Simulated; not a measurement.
# HgTe: the cost of one run

Method: DFT r2SCAN, scalar-relativistic, plane waves, PAW.

### Step 1. The starting structure

Symmetry: P3_121, No. 152, trigonal system. The conventional cell has a = 4.655 Å, b = 4.655 Å, c = 10.423 Å, α = 90.00°, β = 90.00°, γ = 120.00°. Hg (site symmetry 2) has 2 Te at 2.72 Å in its first shell of neighbours. Te (site symmetry 2) is surrounded by 2 Hg at 2.72 Å.

Structure file:

```
CELL_PARAMETERS angstrom
4.65544 0.00000 0.00000
-2.32772 4.03173 0.00000
0.00000 0.00000 10.42319
ATOMIC_POSITIONS crystal
Hg 0.31614 0.31614 0.00000
Hg 0.00000 0.68386 0.66667
Hg 0.68386 0.00000 0.33333
Te 0.48557 0.48557 0.50000
Te 0.00000 0.51443 0.16667
Te 0.51443 0.00000 0.83333
```

It goes back to an entry of the Materials Project, which need not be the stable form.

No relaxation comes first: the listed cell is the starting point.

### Step 2. Zero of energy

Reference values: F = -62468.9301 eV; pressure -0.15 GPa; largest force 0.032 eV/Å; gap on the mesh 0.87 eV. It was computed beforehand with the settings of the runs below.

### Step 3. Next: rattled cells

All atoms are moved at random with no net shift, in some cells together with a random strain.

### Step 4. At rms move = 0.187 Å

File input.yaml:

```yaml
crystal:
  lattice:
    - [4.681016052, -0.0488281188, -0.0607917204]
    - [-2.3827944173, 4.1114893771, 0.0711641951]
    - [-0.1361082753, 0.105398017, 10.9946273184]
  atoms:
    - { symbol: Hg, position: [0.3253011379, 0.3017138029, -0.0030653527] }
    - { symbol: Hg, position: [0.0184396039, 0.6535181894, 0.6715393519] }
    - { symbol: Hg, position: [0.682163045, 0.0148862827, 0.3376745141] }
    - { symbol: Te, position: [0.4488875329, 0.4659446509, 0.4855912559] }
    - { symbol: Te, position: [-0.0040773662, 0.504784146, 0.1573832844] }
    - { symbol: Te, position: [0.5292860465, 0.0591529281, 0.8508769464] }
basis:
  ecutwfc: 500
kpoints:
  mp_grid: { grid: [6, 6, 4] }
hamiltonian:
  xc: r2scan
scf:
  occupations: { method: gaussian, width: 0.05 }
output:
  forces: true
  stress: true
  eigenvalues: true
```

Launch:

```bash
> dft run input.yaml --threads 2 --pin off --max-ram 5120MiB --backend cpu --events-out ev --progress --plain --runs-dir out
```

**Question.** How long does this run take on 2 threads of Oxide Virtual Turin-like (Zen 5), shared host, and how much memory does it need?

About 61 s, with a peak of 1.4 GiB.
